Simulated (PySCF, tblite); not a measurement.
# C3H8Se+ (doublet): geometry, infrared bands and EPR parameters

Aim: predict the infrared bands and EPR parameters of C3H8Se+ (doublet) (`CCC[SeH+]`).

Programs: tblite 0.8.0 and PySCF 2.14.0, with density-fitted response routines of our own. Each step states its level of theory. These are calculated values for one molecule in the gas phase, unless marked as measured. Atoms are numbered from 0 throughout.

### Step 1. Starting geometry

12 atoms, charge 1, multiplicity 2; geometry from: force field or distance geometry start.

Bonds of the start (Å): C0–C1 1.50, C1–C2 1.50, C2–Se3 1.94, C0–H4 1.11, C0–H5 1.12, C0–H6 1.11, C1–H7 1.09, C1–H8 1.12, C2–H9 1.13, C2–H10 1.12, Se3–H11 1.50.

### Step 2. Geometry optimisation with GFN2-xTB

The job: settings as JSON, then the geometry in Å.

```
{"job": {"kind": "relax", "xc": "GFN2-xTB", "basis": "xTB"}, "charge": 1, "multiplicity": 2}
C      1.282100     0.500400     0.217200
C      0.332100    -0.417300    -0.486400
C     -0.918800    -0.732800     0.278200
Se    -2.024500     0.808500     0.666300
H      1.970800    -0.067700     0.871800
H      1.932600     0.935000    -0.579700
H      0.808800     1.338400     0.767600
H      0.125500    -0.008000    -1.480600
H      0.866800    -1.386600    -0.654500
H     -0.712400    -1.350600     1.198500
H     -1.522300    -1.418600    -0.367800
H     -2.139500     1.798800    -0.456400
```

Run with:

```console
> OMP_NUM_THREADS=1 python probes_run.py task.json out
```

This one command runs all jobs of the session in turn.

Log:

```text
step      E/eV     max force
  0    -358.28006    1.627
  1    -358.39311    0.810
  2    -358.45262    0.738
  3    -358.51040    0.657
  4    -358.55573    0.666
  5    -358.58023    0.548
  6    -358.60060    0.340
  7    -358.61278    0.311
  8    -358.62068    0.295
  9    -358.62941    0.349
 10    -358.63757    0.259
 11    -358.64509    0.228
 12    -358.65172    0.229
 13    -358.65906    0.305
 14    -358.66764    0.335
 15    -358.67528    0.293
 16    -358.68114    0.262
 17    -358.68621    0.190
 18    -358.69119    0.259
 19    -358.69594    0.208
 20    -358.69977    0.157
 21    -358.70259    0.126
 22    -358.70483    0.141
 23    -358.70636    0.111
 24    -358.70734    0.082
 25    -358.70820    0.080
 26    -358.70913    0.109
 27    -358.71002    0.111
 28    -358.71074    0.074
 29    -358.71142    0.079
 30    -358.71231    0.102
 31    -358.71344    0.131
 32    -358.71452    0.118
 33    -358.71532    0.072
 34    -358.71596    0.061
 35    -358.71666    0.078
 36    -358.71737    0.074
 37    -358.71785    0.048
 38    -358.71812    0.043
 39    -358.71832    0.044
 40    -358.71855    0.044
 41    -358.71878    0.045
 42    -358.71896    0.038
 43    -358.71910    0.039
 44    -358.71922    0.038
 45    -358.71936    0.035
 46    -358.71952    0.042
 47    -358.71968    0.035
 48    -358.71979    0.036
 49    -358.71987    0.029
 50    -358.71993    0.027
 51    -358.72000    0.027
 52    -358.72007    0.030
 53    -358.72012    0.019
 54    -358.72014    0.014
 55    -358.72016    0.014
 56    -358.72018    0.020
 57    -358.72021    0.022
 58    -358.72024    0.014
 59    -358.72026    0.013
 60    -358.72028    0.015
 61    -358.72032    0.026
 62    -358.72036    0.031
 63    -358.72042    0.024
 64    -358.72048    0.016
 65    -358.72052    0.018
 66    -358.72056    0.023
 67    -358.72060    0.022
 68    -358.72065    0.012
 69    -358.72067    0.010
 70    -358.72068    0.009
```

Relaxation path: (not every step is listed)

| step | energy from step 0 (eV) | largest force (eV/Å) |
| --- | --- | --- |
| 0 | 0.0000 | 1.6266 |
| 1 | -0.1130 | 0.8101 |
| 2 | -0.1726 | 0.7384 |
| 3 | -0.2303 | 0.6569 |
| 4 | -0.2757 | 0.6660 |
| 5 | -0.3002 | 0.5476 |
| 6 | -0.3205 | 0.3404 |
| 7 | -0.3327 | 0.3105 |
| 8 | -0.3406 | 0.2945 |
| 13 | -0.3790 | 0.3048 |
| 18 | -0.4111 | 0.2591 |
| 23 | -0.4263 | 0.1107 |
| 28 | -0.4307 | 0.0742 |
| 33 | -0.4353 | 0.0717 |
| 38 | -0.4381 | 0.0430 |
| 43 | -0.4390 | 0.0385 |
| 48 | -0.4397 | 0.0363 |
| 53 | -0.4401 | 0.0190 |
| 58 | -0.4402 | 0.0136 |
| 63 | -0.4404 | 0.0243 |
| 65 | -0.4405 | 0.0177 |
| 66 | -0.4405 | 0.0226 |
| 67 | -0.4405 | 0.0223 |
| 68 | -0.4406 | 0.0124 |
| 69 | -0.4406 | 0.0103 |
| 70 | -0.4406 | 0.0086 |

Distances of close pairs at the start and the end, largest changes first:

| bond | before (Å) | after (Å) | change (Å) |
| --- | --- | --- | --- |
| Se3–H11 | 1.501 | 1.462 | -0.040 |
| C2–H9 | 1.127 | 1.092 | -0.035 |
| C0–H5 | 1.117 | 1.087 | -0.030 |
| C1–H8 | 1.120 | 1.093 | -0.027 |
| C2–H10 | 1.119 | 1.096 | -0.023 |
| C0–C1 | 1.497 | 1.519 | +0.022 |
| C1–C2 | 1.500 | 1.521 | +0.022 |
| C0–H4 | 1.107 | 1.089 | -0.018 |

The end geometry stands in the next job.

### Step 3. Vibrational analysis with GFN2-xTB

The job: settings as JSON, then the geometry in Å.

```
{"job": {"kind": "ir", "xc": "GFN2-xTB", "basis": "xTB"}, "charge": 1, "multiplicity": 2}
C      1.278824     0.496504     0.201860
C      0.313512    -0.374184    -0.584014
C     -0.889514    -0.738235     0.273368
Se    -1.943920     0.810833     0.823593
H      1.645128    -0.004706     1.096553
H      2.139271     0.756088    -0.408719
H      0.762076     1.409625     0.526728
H     -0.007402     0.132228    -1.496598
H      0.818772    -1.295419    -0.883616
H     -0.588503    -1.247563     1.191747
H     -1.571136    -1.397035    -0.276764
H     -1.955911     1.451180    -0.490165
```

Log:

```text
mode    cm-1     km/mol
  1      94.1      0.55
  2     171.7     12.09
  3     224.4      2.21
  4     282.9      2.52
  5     394.5      6.88
  6     525.7      4.69
  7     662.6     14.93
  8     771.5     16.65
  9     839.1      8.14
 10     917.9      9.05
 11     980.3     12.09
 12    1008.8      0.85
 13    1089.7     30.39
 14    1093.1     12.11
 15    1169.5     52.58
 16    1208.9     12.98
 17    1296.7      7.24
 18    1356.9     65.23
 19    1386.0     74.89
 20    1397.7    165.16
 21    1444.1     19.00
 22    1462.1     21.40
 23    1984.5    163.63
 24    2890.3     77.34
 25    2909.0     15.92
 26    2969.8      2.99
 27    2982.5      2.71
 28    2991.4     15.45
 29    3024.4     28.54
 30    3060.9     13.70
```

Which atoms move in the most intense modes:

| cm⁻¹ | km/mol | atoms |
| --- | --- | --- |
| 1090 | 30.4 | C1 28 %, H10 23 %, C0 22 %, H8 13 % |
| 1170 | 52.6 | H8 31 %, H7 16 %, C0 12 %, H4 11 % |
| 1357 | 65.2 | H9 43 %, H10 38 % |
| 1386 | 74.9 | H4 35 %, H6 25 %, H5 15 %, C0 14 % |
| 1398 | 165.2 | H6 46 %, H5 41 % |
| 1984 | 163.6 | H11 99 % |
| 2890 | 77.3 | H6 92 % |
| 3024 | 28.5 | H4 90 % |

### Step 4. EPR parameters: B3LYP/def2-TZVP-core+pcH-1

Settings changed since step 3:

```diff
@@ -1,2 +1,2 @@
-{"job": {"kind": "ir", "xc": "GFN2-xTB", "basis": "xTB"}, "charge": 1, "multiplicity": 2}
+{"job": {"kind": "epr", "basis": "pcH-1"}, "charge": 1, "multiplicity": 2}
 C      1.278824     0.496504     0.201860
```

Level: UKS B3LYP, def2-TZVP-core on Se, pcH-1 on C H, non-relativistic, mean-field spin-orbit, GIAO.

Log:

```text
UKS, coarse grid
  cycle   1  E = -2520.34019051  |g| = 1.51e+00
  cycle   2  E = -2520.00810122  |g| = 1.03e+00
  cycle   3  E = -2520.21343134  |g| = 6.83e-01
  cycle   4  E = -2520.42957759  |g| = 1.10e-01
  cycle   5  E = -2520.43363748  |g| = 6.41e-02
  cycle   6  E = -2520.43582457  |g| = 1.44e-02
  cycle   7  E = -2520.43594189  |g| = 7.06e-03
  cycle   8  E = -2520.43596725  |g| = 2.44e-03
  cycle   9  E = -2520.43597133  |g| = 5.06e-04
UKS, final grid
  cycle   1  E = -2520.43596977  |g| = 3.44e-04
  cycle   2  E = -2520.43596981  |g| = 3.38e-04
  cycle   3  E = -2520.43596987  |g| = 6.22e-05
  cycle   4  E = -2520.43596987  |g| = 5.01e-05
  cycle   5  E = -2520.43596987  |g| = 1.33e-05
E = -2520.43596987 Eh   <S^2> = 0.7532 (exact 0.7500)
g shifts (ppm)      1          2          3
  rmc          -255       -255       -255
  gc            -24         64         52
  oz_so         822      57379     180375
  total         543      57189     180174
hyperfine (MHz)  atom isotope    a_iso     a_fc   dipolar eigenvalues
    0   13C       1.11       1.20     -4.08     -2.78      6.86
    1   13C       7.58       7.04     -3.07     -2.16      5.23
    2   13C      -9.44     -11.62     -5.10     -3.88      8.98
    3  77Se      39.78      42.32   -443.49   -423.65    867.15
    4    1H       2.79       2.80     -2.23     -0.62      2.84
    5    1H      -2.72      -2.66     -2.52     -1.15      3.67
    6    1H      27.21      27.28     -7.19     -2.52      9.70
    7    1H      -2.03      -2.28     -2.17     -1.57      3.74
    8    1H      -5.11      -5.07     -2.53     -1.09      3.62
    9    1H       8.38       7.85     -3.22     -2.29      5.52
   10    1H     115.50     115.58     -6.00     -1.55      7.56
   11    1H     -41.80     -43.12    -16.66      1.94     14.72
```

Wall time 1.7 min (1 thread of Arm Neoverse V1, shared host); peak memory 0.98 GiB.

Principal g values 2.00286, 2.05951, 2.18249; g(iso) = 2.08162, against 2.00232 for a free electron.

Mean a(iso) over the nuclei that a row names, and the largest dipolar term of the row (other rows stand at the frozen geometry):

| nuclei | isotope | a(iso) (MHz) | a(iso) (G, at g = 2.0023) | largest dipolar term (MHz) |
| --- | --- | --- | --- | --- |
| H9, H10 | 1H | 61.9 | 22.1 | 7.6 |
| H11 | 1H | -41.8 | -14.9 | -16.7 |
| Se3 | 77Se | 39.8 | 14.2 | 867.1 |
| C2 | 13C | -9.4 | -3.4 | 9.0 |
| H4, H5, H6 | 1H | 9.1 | 3.2 | 9.7 |
| C1 | 13C | 7.6 | 2.7 | 5.2 |
| H7, H8 | 1H | -3.6 | -1.3 | 3.7 |
| C0 | 13C | 1.1 | 0.4 | 6.9 |

Mulliken spin populations:

| atom | value (e) |
| --- | --- |
| C0 | 0.03 |
| C1 | 0.02 |
| C2 | -0.02 |
| Se3 | 0.96 |
| H4 | 0.00 |
| H5 | 0.00 |
| H6 | 0.00 |
| H7 | 0.00 |
| H8 | 0.00 |
| H9 | 0.00 |
| H10 | 0.04 |
| H11 | -0.02 |

In first order the couplings over 0.8 MHz of 1H give 72 distinct lines over 71.4 G, if the averaged nuclei exchange fast; the same motion can average rows kept apart here too.

The fields below are evaluated on a grid from the run's orbitals.

ELF in a plane through or near 4 of the atoms.

Ten even steps from ' ' (0.00) to '@' (1.00):
```
                                                        
                                                        
                                                        
                                  ..::::                
                      ..        ::##%%%%++::            
                  ..--==--    ..**@@@@@@%%++..          
          ..----..::--++==    ..**@@@@@@@@##::..        
        ==%%@@@@##++====::      --%%@@@@%%**--::        
        %%@@@@@@@@%%++--::....    --++++====::..        
        %%@@@@@@@@%%++####++==::....::::::::....        
        --##@@%%**--++##::--==##++====--..              
          ..::..  ..--**--..==**++##@@@@##--            
                  ::##@@@@%%++--==@@@@@@@@%%..          
                  ++@@@@@@@@++  ::@@@@@@@@%%..          
                ..##@@@@@@%%--    **@@@@%%++            
                  --##@@@@++..      ::--..              
                      ::::                              
                                                        
                                                        
                                                        
```
The map spans 9.7 Å across and 8.4 Å up, centred on the molecule. Atoms in the plane (x, y in Å): C1 (-0.3, -0.5), H5 (-2.2, 0.4), H8 (-0.7, -1.5), H11 (1.7, 1.6).

On the surface of density 0.002 e/bohr³ the electrostatic potential runs from 3.61 to 6.45 V.

The spin density lies nearest to Se3 75 %; H11 8 %.

### Step 5. Summary of results

| quantity | value |
| --- | --- |
| strongest single infrared mode (GFN2-xTB) | 1398 cm⁻¹, 165 km/mol |
| zero-point energy (GFN2-xTB) | 60.9 kcal/mol |
| g(iso) (B3LYP) | 2.08162 |
| ⟨S²⟩ | 0.753 (exact 0.75) |
| largest a(iso) (averaged by class) | 1H on H9, H10, 61.9 MHz |

**Reading.** Over 70 steps the energy fell by 0.441 eV; of the close pairs, Se3–H11 changed most, 1.501 to 1.462 Å. All 30 modes are real, so the xTB geometry is a minimum. The strongest single mode, at 1398 cm⁻¹, moves mainly H6 and H5. GFN2-xTB is a fitted tight-binding method: band positions and strengths are rough. Its intensities can rank the bands wrongly. Se3 carries the largest spin population, 0.96 e. The isotropic g lies 79.3 ppt above the free-electron value. The hyperfine terms hold no scalar relativity, which the heavier nuclei need. These values are for one conformer; the search (at its own cheap level) found 2 more, at 0.86, 0.86 kcal/mol, and measured spectra average over such forms.
